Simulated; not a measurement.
# Zr3SnO8: the cell at several levels of theory, part 2 of 3

The system is Zr3SnO8 in the tetragonal host structure, a generated structure that needn't be the ground state.

Plane waves.

### Step 3. Relaxing with r2SCAN

It starts from the cell of step 2.

Input file input.yaml:

```yaml
crystal:
  lattice:
    - [3.595057034, 0.0, 0.0]
    - [0.0, 7.2862088039, 0.0]
    - [0.0, 0.0, 5.3608017488]
  atoms:
    - { symbol: Zr, position: [0.5, 0.2527599636, 0.4988162977] }
    - { symbol: Sn, position: [0.0, 0.0, 0.0113245518] }
    - { symbol: O, position: [0.5, 0.0, 0.3266671849] }
    - { symbol: O, position: [0.0, 0.2484708663, 0.1857099506] }
    - { symbol: O, position: [0.0, 0.2575265442, 0.6845761952] }
    - { symbol: O, position: [0.5, 0.0, 0.8194159212] }
    - { symbol: Zr, position: [0.5, 0.7472400364, 0.4988162977] }
    - { symbol: Zr, position: [0.0, 0.5, -0.006586278] }
    - { symbol: O, position: [0.5, 0.5, 0.3042611852] }
    - { symbol: O, position: [0.0, 0.7515291337, 0.1857099506] }
    - { symbol: O, position: [0.0, 0.7424734558, 0.6845761952] }
    - { symbol: O, position: [0.5, 0.5, 0.8067125477] }
kpoints:
  mp_grid: { grid: [6, 4, 4] }
hamiltonian:
  xc: r2scan
scf:
  occupations: { method: fermi_dirac, width: 0.02 }
relax:
  f_tol: 0.005
  cell: {}
```

Log:

```text
Engine: dft, x86_64-unknown-linux-gnu
Pseudopotentials: kind: paw
Pseudopotential: Zr, paw, valence charge 12, recommended cutoff 500 eV (meta_gga), Zr.paw
Pseudopotential: Sn, paw, valence charge 14, recommended cutoff 500 eV (meta_gga), Sn.paw
Pseudopotential: O, paw, valence charge 6, recommended cutoff 500 eV (meta_gga), O.paw
Functional definition: r2SCAN
  parameter k0 = 0.174
  parameter k1 = 0.065
  parameter a1 = 4.9479
  exchange = r2scan_x(k0 = k0, k1 = k1, a1 = a1)
  correlation = r2scan_c
Crystal: 12 atoms, lattice volume = 140.423 Å³
Basis set: ecut = 500 eV, 3589 PW (Γ), exchange–correlation on 108×216×160 points (64 copies of the dense FFT grid, shifted against one another)
Bands: 61, of which v1, the nominal top of the filled ones, is band 49 counted from 1 (48 counted from 0)
Symmetry: 4 space group operations
Space group: Pmm2 (ITA 25), of the structure as read, at distance tolerance 5.2e-5 Å
k-points: 36 of 96 (time reversal used)
Non-local potential: Zr, projectors of the file, l = 0: 3, l = 1: 2, l = 2: 2, l = 3: 2
Non-local potential: Sn, projectors of the file, l = 0: 2, l = 1: 2, l = 2: 2, l = 3: 2
Non-local potential: O, projectors of the file, l = 0: 2, l = 1: 2, l = 2: 1
PAW form: soft (Blöchl's): semilocal exchange-correlation on the pseudo side does not see the compensation charge
PAW frozen core: Zr, regenerated for the run's functional (the file was generated under x = pbe(κ = 0.804, μ = 0.2195149727645171), c = pbe(β = 0.06672455060314922))
PAW frozen core: Sn, regenerated for the run's functional (the file was generated under x = pbe(κ = 0.804, μ = 0.2195149727645171), c = pbe(β = 0.06672455060314922))
PAW frozen core: O, regenerated for the run's functional (the file was generated under x = pbe(κ = 0.804, μ = 0.2195149727645171), c = pbe(β = 0.06672455060314922))
PAW one-centre angular grid: Zr, 590 points (default); XC on 160 Gauss nodes
PAW one-centre angular grid: Sn, 590 points (default); XC on 249 of its mesh's 2787 points in the sphere
PAW one-centre angular grid: O, 302 points (default); XC on 160 Gauss nodes
Initial density: superposition of atomic densities (neutral atoms: chi_scale 0, normalization atom), corrected by the library's trained network
Initial wavefunctions: pseudopotential atomic-orbital guess
Functional: x = r2scan, c = r2scan; τ floored in thin density (d = 2e-4 eV/Å³)
SCF iter   1: F=—  HF=-23189.791890 eV  |F-HF|=—  |Δ(HF+E_count)|=         —  Δρ=1.40e-2  dr2=3.21e-1  dr2_τ=6.67e-1  ethr=1.77e-3  ⟨swp⟩=6.0  Hψ=7841  notcnv=0  defer=55
preconditioner: auto → Resta (q_TF=auto, 2.570 Å⁻¹)  ε∞=3.8  [insulator: Δε(μ)=3.375 eV  Ē_g=18.059 eV  σ=0.020 eV  W_gap=1.00  n_scr=42 (ndim 8)  ℏωp=30.1 eV  f_vac=0.022  D(μ)=0.00/eV (n_scr^D=0)  ε∞_Penn≈3.8]
SCF iter   2: F=—  HF=-23190.001065 eV  |F-HF|=—  |Δ(HF+E_count)|=   2.09e-1  Δρ=6.64e-3  dr2=2.74e-2  dr2_τ=1.12e-2  ethr=3.28e-4  ⟨swp⟩=2.0  Hψ=3921  notcnv=0  defer=194
SCF iter   3: F=—  HF=-23190.000752 eV  |F-HF|=—  |Δ(HF+E_count)|=   3.14e-4  Δρ=2.76e-3  dr2=5.68e-3  dr2_τ=6.86e-4  ethr=2.80e-5  ⟨swp⟩=2.0  Hψ=4004  notcnv=0  defer=50
automatic band count: iteration 3 solves 57 bands in place of 61: the levels show a gap, and the empty bands left out lie too high to hold charge; the band table lists the bands solved (type scf.n_extra_bands for more)
SCF iter   4: F=—  HF=-23190.000910 eV  |F-HF|=—  |Δ(HF+E_count)|=   1.58e-4  Δρ=7.17e-4  dr2=5.20e-4  dr2_τ=1.07e-4  ethr=5.80e-6  ⟨swp⟩=2.3  Hψ=3361  notcnv=0  defer=50
SCF iter   5: F=—  HF=-23190.001007 eV  |F-HF|=—  |Δ(HF+E_count)|=   9.75e-5  Δρ=2.11e-4  dr2=4.55e-5  dr2_τ=8.99e-6  ethr=5.31e-7  ⟨swp⟩=2.0  Hψ=3140  notcnv=0  defer=50
SCF iter   6: F=—  HF=-23190.000981 eV  |F-HF|=—  |Δ(HF+E_count)|=   2.64e-5  Δρ=5.34e-5  dr2=3.35e-6  dr2_τ=3.39e-7  ethr=4.64e-8  ⟨swp⟩=2.0  Hψ=2899  notcnv=0  defer=50
SCF iter   7: F=—  HF=-23190.000982 eV  |F-HF|=—  |Δ(HF+E_count)|=   1.13e-6  Δρ=2.88e-5  dr2=1.01e-6  dr2_τ=1.32e-7  ethr=3.42e-9  ⟨swp⟩=2.0  Hψ=3619  notcnv=0  defer=50
SCF iter   8: F=—  HF=-23190.000982 eV  |F-HF|=—  |Δ(HF+E_count)|=   1.66e-7  Δρ=8.01e-6  dr2=1.04e-7  dr2_τ=6.26e-9  ethr=1.03e-9  ⟨swp⟩=2.0  Hψ=3083  notcnv=0  defer=50
SCF iter   9: F=-23190.000982 eV  HF=-23190.000982 eV  |F-HF|=8.06e-9  |Δ(HF+E_count)|=   5.15e-9  Δρ=3.17e-6  dr2=1.27e-8  dr2_τ=9.53e-10  ethr=1.02e-10  ⟨swp⟩=5.0  Hψ=7112  notcnv=0
SCF 1 converged in 9 iterations: F = -23190.000982 eV  dr2 = 1.27e-8
relax step   1: F+E_penalty+E_count = -23190.00098150 eV  Δ(F+E_penalty+E_count) = +0.000e0 eV  max|allowed force component| = 3.029e-1 eV/Å  Δτ_max = 0.0000 Å  P = -4.931 GPa  Ω = 140.423 Å³  (9 SCF iters, dr2 threshold 1.00e-7 eV, accepted)
Crystal: 12 atoms, lattice volume = 135.975 Å³
Basis set: ecut = 500 eV, 3489 PW (Γ), exchange–correlation on 108×216×160 points (64 copies of the dense FFT grid, shifted against one another)
Initial density: handed on by an earlier stage of this run
Initial wavefunctions: those handed on with the density
iter 1 solved again at ethr=2.99e-5 eV; its pass at ethr=3.10e-3 eV (dr2=2.93e-2 eV) is discarded
SCF iter   1: F=—  HF=-23189.997943 eV  |F-HF|=—  |Δ(HF+E_count)|=         —  Δρ=5.05e-3  dr2=2.85e-2  dr2_τ=1.80e-1  ethr=2.99e-5  ⟨swp⟩=2.7  Hψ=10220  notcnv=0
automatic band count: iteration 1 solves 57 bands in place of 61: the levels show a gap, and the empty bands left out lie too high to hold charge; the band table lists the bands solved (type scf.n_extra_bands for more)
preconditioner: auto → Resta (q_TF=auto, 2.583 Å⁻¹)  ε∞=4.1  [insulator: Δε(μ)=3.500 eV  Ē_g=17.429 eV  σ=0.020 eV  W_gap=1.00  n_scr=42 (ndim 8)  ℏωp=30.5 eV  f_vac=0.016  D(μ)=0.00/eV (n_scr^D=0)  ε∞_Penn≈4.1]
SCF iter   2: F=—  HF=-23190.059934 eV  |F-HF|=—  |Δ(HF+E_count)|=   6.20e-2  Δρ=2.16e-3  dr2=6.22e-3  dr2_τ=5.39e-4  ethr=2.91e-5  ⟨swp⟩=2.1  Hψ=4106  notcnv=0
SCF iter   3: F=—  HF=-23190.059506 eV  |F-HF|=—  |Δ(HF+E_count)|=   4.27e-4  Δρ=7.44e-4  dr2=8.04e-4  dr2_τ=7.90e-5  ethr=6.35e-6  ⟨swp⟩=2.0  Hψ=3172  notcnv=0
SCF iter   4: F=—  HF=-23190.059629 eV  |F-HF|=—  |Δ(HF+E_count)|=   1.23e-4  Δρ=3.10e-4  dr2=1.19e-4  dr2_τ=1.55e-5  ethr=8.21e-7  ⟨swp⟩=2.0  Hψ=2878  notcnv=0
SCF iter   5: F=—  HF=-23190.059624 eV  |F-HF|=—  |Δ(HF+E_count)|=   5.52e-6  Δρ=1.43e-4  dr2=2.50e-5  dr2_τ=3.47e-6  ethr=1.21e-7  ⟨swp⟩=2.0  Hψ=3226  notcnv=0
SCF iter   6: F=—  HF=-23190.059623 eV  |F-HF|=—  |Δ(HF+E_count)|=   4.78e-7  Δρ=4.15e-5  dr2=2.32e-6  dr2_τ=9.51e-8  ethr=2.55e-8  ⟨swp⟩=2.0  Hψ=2916  notcnv=0
SCF iter   7: F=-23190.059623 eV  HF=-23190.059624 eV  |F-HF|=2.06e-7  |Δ(HF+E_count)|=   2.45e-7  Δρ=1.62e-5  dr2=2.91e-7  dr2_τ=3.76e-8  ethr=1.22e-9  ⟨swp⟩=5.0  Hψ=7455  notcnv=0
SCF 2 converged in 7 iterations: F = -23190.059623 eV  dr2 = 2.91e-7
relax step   2: F+E_penalty+E_count = -23190.05962338 eV  Δ(F+E_penalty+E_count) = -5.864e-2 eV  max|allowed force component| = 1.074e-1 eV/Å  Δτ_max = 0.0284 Å  P = +1.438 GPa  Ω = 135.975 Å³  energy of the carried Pulay correction = +3.031e-3 eV  (7 SCF iters, dr2 threshold 1.20e-6 eV, accepted)
Crystal: 12 atoms, lattice volume = 136.775 Å³
Basis set: ecut = 500 eV, 3505 PW (Γ), exchange–correlation on 108×216×160 points (64 copies of the dense FFT grid, shifted against one another)
iter 1 solved again at ethr=1.20e-6 eV; its pass at ethr=3.10e-3 eV (dr2=1.18e-3 eV) is discarded
SCF iter   1: F=—  HF=-23190.059479 eV  |F-HF|=—  |Δ(HF+E_count)|=         —  Δρ=1.01e-3  dr2=1.16e-3  dr2_τ=6.42e-3  ethr=1.20e-6  ⟨swp⟩=2.2  Hψ=10056  notcnv=0
automatic band count: iteration 1 solves 57 bands in place of 61: the levels show a gap, and the empty bands left out lie too high to hold charge; the band table lists the bands solved (type scf.n_extra_bands for more)
preconditioner: auto → Resta (q_TF=auto, 2.581 Å⁻¹)  ε∞=4.1  [insulator: Δε(μ)=3.463 eV  Ē_g=17.375 eV  σ=0.020 eV  W_gap=1.00  n_scr=42 (ndim 8)  ℏωp=30.5 eV  f_vac=0.021  D(μ)=0.00/eV (n_scr^D=0)  ε∞_Penn≈4.1]
SCF iter   2: F=—  HF=-23190.063150 eV  |F-HF|=—  |Δ(HF+E_count)|=   3.67e-3  Δρ=4.92e-4  dr2=3.09e-4  dr2_τ=1.79e-5  ethr=1.18e-6  ⟨swp⟩=2.0  Hψ=3913  notcnv=0
SCF iter   3: F=—  HF=-23190.063115 eV  |F-HF|=—  |Δ(HF+E_count)|=   3.53e-5  Δρ=1.27e-4  dr2=2.21e-5  dr2_τ=4.22e-6  ethr=3.16e-7  ⟨swp⟩=2.0  Hψ=2894  notcnv=0
SCF iter   4: F=—  HF=-23190.063119 eV  |F-HF|=—  |Δ(HF+E_count)|=   3.56e-6  Δρ=6.16e-5  dr2=4.63e-6  dr2_τ=6.09e-7  ethr=2.25e-8  ⟨swp⟩=2.0  Hψ=3145  notcnv=0
SCF iter   5: F=-23190.063119 eV  HF=-23190.063119 eV  |F-HF|=3.96e-7  |Δ(HF+E_count)|=   2.12e-7  Δρ=2.92e-5  dr2=1.04e-6  dr2_τ=1.43e-7  ethr=1.22e-9  ⟨swp⟩=5.0  Hψ=8249  notcnv=0
SCF 3 converged in 5 iterations: F = -23190.063119 eV  dr2 = 1.04e-6
relax step   3: F+E_penalty+E_count = -23190.06311851 eV  Δ(F+E_penalty+E_count) = -3.495e-3 eV  max|allowed force component| = 5.228e-2 eV/Å  Δτ_max = 0.0039 Å  P = +0.119 GPa  Ω = 136.775 Å³  energy of the carried Pulay correction = +2.479e-3 eV  (5 SCF iters, dr2 threshold 1.20e-6 eV, accepted)
[... 10 lines left out ...]
relax step   4: F+E_penalty+E_count = -23190.06422919 eV  Δ(F+E_penalty+E_count) = -1.111e-3 eV  max|allowed force component| = 4.293e-2 eV/Å  Δτ_max = 0.0016 Å  P = -0.113 GPa  Ω = 136.853 Å³  energy of the carried Pulay correction = +2.425e-3 eV  (4 SCF iters, dr2 threshold 7.14e-7 eV, accepted)
[... 12 lines left out ...]
relax step   5: F+E_penalty+E_count = -23190.06407042 eV  Δ(F+E_penalty+E_count) = +1.588e-4 eV  max|allowed force component| = 5.767e-2 eV/Å  Δτ_max = 0.0181 Å  P = -0.182 GPa  Ω = 136.529 Å³  energy of the carried Pulay correction = +2.649e-3 eV  (7 SCF iters, dr2 threshold 1.15e-7 eV, rejected (line search))
[... 14 lines left out ...]
relax step   6: F+E_penalty+E_count = -23190.06518051 eV  Δ(F+E_penalty+E_count) = -9.513e-4 eV  max|allowed force component| = 2.265e-2 eV/Å  Δτ_max = 0.0091 Å  P = -0.026 GPa  Ω = 136.670 Å³  energy of the carried Pulay correction = +2.551e-3 eV  (9 SCF iters, accepted)
[... 12 lines left out ...]
relax step   7: F+E_penalty+E_count = -23190.06512535 eV  Δ(F+E_penalty+E_count) = +5.516e-5 eV  max|allowed force component| = 4.901e-2 eV/Å  Δτ_max = 0.0083 Å  P = -0.006 GPa  Ω = 136.632 Å³  energy of the carried Pulay correction = +2.577e-3 eV  (7 SCF iters, dr2 threshold 3.21e-8 eV, rejected (line search))
[... 13 lines left out ...]
relax step   8: F+E_penalty+E_count = -23190.06531041 eV  Δ(F+E_penalty+E_count) = -1.299e-4 eV  max|allowed force component| = 1.601e-2 eV/Å  Δτ_max = 0.0031 Å  P = +0.001 GPa  Ω = 136.632 Å³  energy of the carried Pulay correction = +2.577e-3 eV  (9 SCF iters, accepted)
[... 9 lines left out ...]
relax step   9: F+E_penalty+E_count = -23190.06532827 eV  Δ(F+E_penalty+E_count) = -1.785e-5 eV  max|allowed force component| = 3.638e-3 eV/Å  Δτ_max = 0.0007 Å  P = +0.006 GPa  Ω = 136.633 Å³  energy of the carried Pulay correction = +2.577e-3 eV  (4 SCF iters, dr2 threshold 1.60e-8 eV, accepted)
Initial wavefunctions: pseudopotential atomic-orbital guess (no wavefunctions were taken with the density)
iter 1 solved again at ethr=8.66e-8 eV; its pass at ethr=3.10e-3 eV (dr2=8.48e-5 eV) is discarded
SCF iter   1: F=—  HF=-23190.062242 eV  |F-HF|=—  |Δ(HF+E_count)|=         —  Δρ=9.94e-5  dr2=1.32e-6  dr2_τ=8.08e-6  ethr=8.66e-8  ⟨swp⟩=3.9  Hψ=15260  notcnv=0
preconditioner: auto → Resta (q_TF=auto, 2.581 Å⁻¹)  ε∞=3.8  [insulator: Δε(μ)=3.457 eV  Ē_g=18.052 eV  σ=0.020 eV  W_gap=1.00  n_scr=42 (ndim 8)  ℏωp=30.5 eV  f_vac=0.021  D(μ)=0.00/eV (n_scr^D=0)  ε∞_Penn≈3.8]
SCF iter   2: F=—  HF=-23190.062654 eV  |F-HF|=—  |Δ(HF+E_count)|=   4.13e-4  Δρ=5.19e-5  dr2=3.91e-7  dr2_τ=4.91e-7  ethr=1.34e-9  ⟨swp⟩=2.4  Hψ=3789  notcnv=0
SCF iter   3: F=—  HF=-23190.062655 eV  |F-HF|=—  |Δ(HF+E_count)|=   6.89e-7  Δρ=1.14e-5  dr2=1.20e-7  dr2_τ=2.76e-8  ethr=3.99e-10  ⟨swp⟩=2.0  Hψ=3404  notcnv=0
SCF iter   4: F=—  HF=-23190.062655 eV  |F-HF|=—  |Δ(HF+E_count)|=   2.51e-8  Δρ=1.89e-6  dr2=3.56e-9  dr2_τ=4.66e-10  ethr=1.22e-10  ⟨swp⟩=2.0  Hψ=3068  notcnv=0
SCF iter   5: F=—  HF=-23190.062655 eV  |F-HF|=—  |Δ(HF+E_count)|=  5.02e-10  Δρ=4.82e-7  dr2=2.11e-10  dr2_τ=4.19e-11  ethr=3.63e-12  ⟨swp⟩=2.0  Hψ=3465  notcnv=0
SCF iter   6: F=-23190.062655 eV  HF=-23190.062655 eV  |F-HF|=5.82e-11  |Δ(HF+E_count)|=  7.64e-11  Δρ=2.95e-7  dr2=9.11e-11  dr2_τ=1.29e-11  ethr=1.00e-12  ⟨swp⟩=5.2  Hψ=7788  notcnv=0
SCF 10 converged in 6 iterations: F = -23190.062655 eV  dr2 = 9.11e-11
relax step  10: F+E_penalty+E_count = -23190.06265484 eV  Δ(F+E_penalty+E_count) = +2.673e-3 eV  max|allowed force component| = 3.631e-3 eV/Å  Δτ_max = 0.0000 Å  P = +0.019 GPa  Ω = 136.633 Å³  stress off target by 2.98e-2 GPa  SCF on the basis re-selected at this cell (its energy is not comparable with the rows above)  (6 SCF iters)
basis re-selected at this cell: Δ(F+E_penalty+E_count) = +2.673e-3 eV, ΔP = +0.013 GPa vs the last step (what re-selecting the basis moved, of the pressure what is left beyond the Pulay correction that the steps carried, after the strain that the cell walked since its last selection, with what the two solves' SCF thresholds leave and, on support functions, any second-order correction that the steps lacked; it is no measure of the basis error at this ecutwfc). This SCF's stress stands 2.98e-2 GPa from its target on what of the cell is left free (relax.cell.stress_tol is 5.00e-2 GPa) and its largest allowed force component is 3.63e-3 eV/Å (relax.f_tol is 5.00e-3 eV/Å): within both
SCF converged after 6 iterations
Free energy (F): -23190.062655 eV
Harris-Foulkes:  -23190.062655 eV  (|F-HF|=5.82e-11)
Internal energy: -23190.062655 eV  (E = F + TS)
E sigma→0 (E₀):  -23190.062655 eV
Fermi energy:    12.133508 eV
--- Per-component energies (eV) ---
  E_band       = -339.470821
  E_kinetic    = 2609.939407
  E_local      = -4848.759310  (includes V_loc(G=0)·N_el)
  E_nonlocal   = 574.615855
  E_hartree    = 1866.548358
  E_xc         = -1434.606870
  E_vxc        = -1590.267099  (∫ρ·V_xc dr)
  E_paw        = -14360.627587  (= ΣΔE_a)
  E_vpaw       = -915.422521  (= ΣTr[D̂ρ^β])
  E_aug_tail   = 0.008144  (compensation charges beyond the density's cutoff)
  E_vtau       = 97.317713  (kinetic-family band-sum trace: ∫τ·v_τ [+ j·A + Jᵃ·Aᵃ] dr)
  E_ewald      = -7597.166218
  E_core_change = -0.014432  (= ΣΔE_core)
  E_smearing   = -0.000000  (= −TS)
  E_closure    = -0.000000  (closes the sum)
  Σ components = -23190.062655   (vs F -23190.062655, Δ=0.00e0)
--- Forces (eV/Å), atoms counted from 1 ---
  atom   1  Zr    -0.00000000     0.00060761    -0.00084244
  atom   2  Sn     0.00000000     0.00000000     0.00219357
  atom   3  O      0.00000000     0.00000000     0.00202923
  atom   4  O      0.00000000     0.00041774    -0.00180769
  atom   5  O      0.00000000     0.00044804     0.00133920
  atom   6  O      0.00000000     0.00000000    -0.00363111
  atom   7  Zr    -0.00000000    -0.00060761    -0.00084244
  atom   8  Zr     0.00000000     0.00000000     0.00235309
  atom   9  O      0.00000000     0.00000000     0.00172210
  atom  10  O      0.00000000    -0.00041774    -0.00180769
  atom  11  O      0.00000000    -0.00044804     0.00133920
  atom  12  O      0.00000000     0.00000000    -0.00204814
  max |Σ_I F_I| component: 3.12e-6 eV/Å
--- Stress (GPa, compression-positive) ---
        0.029782       0.000000       0.000000
        0.000000       0.009824       0.000000
        0.000000       0.000000       0.018006
  P = ⅓ Tr σ = 0.0192 GPa (0.192 kbar)
--- Band table (eV; the first three rows and the last of 36) ---
  k-point 0: bands = ["-38.5200", "-38.3231", "-38.3069", "-16.2292", "-16.1196", "-15.9986", "-15.8064", "-15.7813", "-15.7281", "-15.5912", "-15.5784", "-15.5729", "-10.6493", "-10.3349", "-10.1061", "-10.1045", "-9.9173", "-8.4805", "-7.1480", "-7.1248", "-6.5794", "-6.4227", "-6.2617", "-6.2059", "-6.0224", "4.6328", "5.4239", "5.9499", "6.1879", "6.2352", "6.5502", "6.7832", "7.2746", "7.3867", "7.4571", "7.7987", "8.1815", "8.2444", "8.7260", "8.9372", "8.9860", "9.3721", "9.4111", "9.6246", "10.0638", "10.1881", "10.2349", "10.2856", "10.3124", "13.8456", "15.4021", "15.5781", "15.9874", "16.2208", "16.3089", "16.3482", "17.3993", "18.1424", "18.1931", "18.5406", "19.1128"]
  k-point 1: bands = ["-38.5192", "-38.3239", "-38.3069", "-16.2522", "-16.0590", "-16.0484", "-15.7856", "-15.7754", "-15.7396", "-15.5932", "-15.5845", "-15.5728", "-10.6521", "-10.3494", "-10.1055", "-10.1043", "-9.9175", "-8.2607", "-7.2394", "-7.0396", "-6.8226", "-6.4397", "-6.3246", "-6.2381", "-5.9382", "4.9558", "5.6436", "6.1704", "6.2978", "6.5081", "6.6666", "6.8654", "7.2827", "7.3052", "7.3804", "7.7705", "7.8504", "8.5986", "8.6935", "8.8056", "8.9834", "9.1255", "9.3907", "9.3931", "9.4426", "9.7900", "9.8694", "10.3136", "10.3319", "14.3049", "15.4623", "15.6018", "16.0179", "16.1111", "16.2805", "16.3642", "17.4327", "18.0547", "18.4552", "19.0099", "19.1752"]
  k-point 2: bands = ["-38.5183", "-38.3247", "-38.3069", "-16.2635", "-16.1010", "-15.9294", "-15.9025", "-15.7691", "-15.6899", "-15.5967", "-15.5910", "-15.5726", "-10.6547", "-10.3636", "-10.1048", "-10.1042", "-9.9177", "-7.8864", "-7.4367", "-7.1419", "-6.8742", "-6.5000", "-6.4620", "-6.1346", "-5.9236", "5.3500", "5.9326", "6.1731", "6.5966", "6.7253", "6.7634", "7.1484", "7.1842", "7.6137", "7.6387", "7.7895", "7.9784", "8.0539", "8.1543", "8.2587", "8.4166", "9.0773", "9.2046", "9.3413", "9.4319", "9.5641", "9.6562", "10.3442", "10.3630", "14.7781", "15.6297", "15.6610", "15.6755", "16.1395", "16.2098", "16.3892", "17.5593", "18.0827", "18.3209", "19.3386", "19.5020"]
  k-point 35: bands = ["-38.4989", "-38.2966", "-38.2956", "-16.3529", "-16.2322", "-16.1283", "-15.9702", "-15.8865", "-15.8570", "-15.8196", "-15.6939", "-15.6660", "-10.5416", "-10.3363", "-10.2811", "-10.0151", "-9.9539", "-7.1271", "-6.9832", "-6.8227", "-6.7663", "-6.2199", "-6.2113", "-6.1619", "-5.8946", "3.7254", "5.4709", "6.2159", "6.3596", "6.8132", "6.9182", "6.9622", "7.1606", "7.5285", "7.6514", "7.7733", "8.2174", "8.2264", "8.4084", "8.6992", "8.8870", "9.2569", "9.2866", "9.4754", "9.6458", "9.6882", "9.7055", "9.7918", "9.8432", "15.7660", "15.8698", "16.0897", "16.1349", "16.1977", "16.4117", "16.5416", "17.3362", "17.4068", "17.6923", "18.1473", "18.3282"]
--- Relaxed structure (9 steps of the walk, 7 accepted, 1 SCFs on fresh bases) ---
  F+E_penalty+E_count = -23190.06265484 eV   max|allowed force component| = 3.631e-3 eV/Å   (the final SCF, on the basis selected at the relaxed cell)
  cell:  # Å, volume = 136.6328 Å³
    - [3.5762487876412536, 0.0, 0.0]
    - [0.0, 7.2186862219490715, 0.0]
    - [0.0, 0.0, 5.292600733670482]
  atoms:
    - { symbol: Zr, position: [0.5000000000000001, 0.251919294136584, 0.49909672704120467] }
    - { symbol: Sn, position: [8.370564109679314e-36, -2.4800327158370227e-21, 0.008137544975206799] }
    - { symbol: O, position: [0.5000000000000001, -2.4800327158370227e-21, 0.3228576937874761] }
    - { symbol: O, position: [-4.5201046192268297e-35, 0.24689529021105974, 0.1878722738808086] }
    - { symbol: O, position: [8.370564109679314e-36, 0.2545449449501521, 0.6890777047108103] }
    - { symbol: O, position: [0.5000000000000001, -2.4800327158370227e-21, 0.8199221425583753] }
    - { symbol: Zr, position: [0.5000000000000001, 0.7480807058634164, 0.49909672704120467] }
    - { symbol: Zr, position: [8.370564109679314e-36, 0.5000000000000001, -0.005840481400294281] }
    - { symbol: O, position: [0.5000000000000001, 0.5000000000000001, 0.3003712165108632] }
    - { symbol: O, position: [-4.5201046192268297e-35, 0.7531047097889404, 0.1878722738808086] }
    - { symbol: O, position: [8.370564109679314e-36, 0.7454550550498482, 0.6890777047108103] }
    - { symbol: O, position: [0.5000000000000001, 0.5000000000000001, 0.8024584721027257] }
```

Wall time 71 s (1 × NVIDIA H100 80GB HBM3 with 2 threads of AMD EPYC 7R13 (Zen 3), shared host); peak host memory 1.1 GiB.

Ionic steps:

```tsv
step	energy change (meV/atom)	largest force (eV/Å)	pressure (GPa)	volume (Å³/atom)
1	0.0	0.3029	-4.93	11.702
2	-4.9	0.1074	1.44	11.331
3	-5.2	0.0523	0.12	11.398
4	-5.3	0.0429	-0.11	11.404
5*	-5.3	0.0577	-0.18	11.377
6	-5.3	0.0227	-0.03	11.389
7*	-5.3	0.0490	-0.01	11.386
8	-5.4	0.0160	0.00	11.386
9	-5.4	0.0036	0.01	11.386
10	-5.1	0.0036	0.02	11.386
```

A star marks a trial step that the optimiser took back.

Step 10 solves the same cell on a plane-wave basis chosen anew, so the energy can jump there without a move.

The table lists every geometry solved, with passes on a fresh basis, whose energies don't compare exactly with the rows above.

```
                       before   after   change
                a (Å)   3.595   3.576  -0.52 %
                b (Å)   7.286   7.219  -0.93 %
                c (Å)   5.361   5.293  -1.27 %
     volume (Å³/atom)  11.702  11.386  -2.70 %
shortest distance (Å)   2.038   2.020  -0.85 %
          space group    Pmm2    Pmm2     same
```

[end of part 2 of 3]
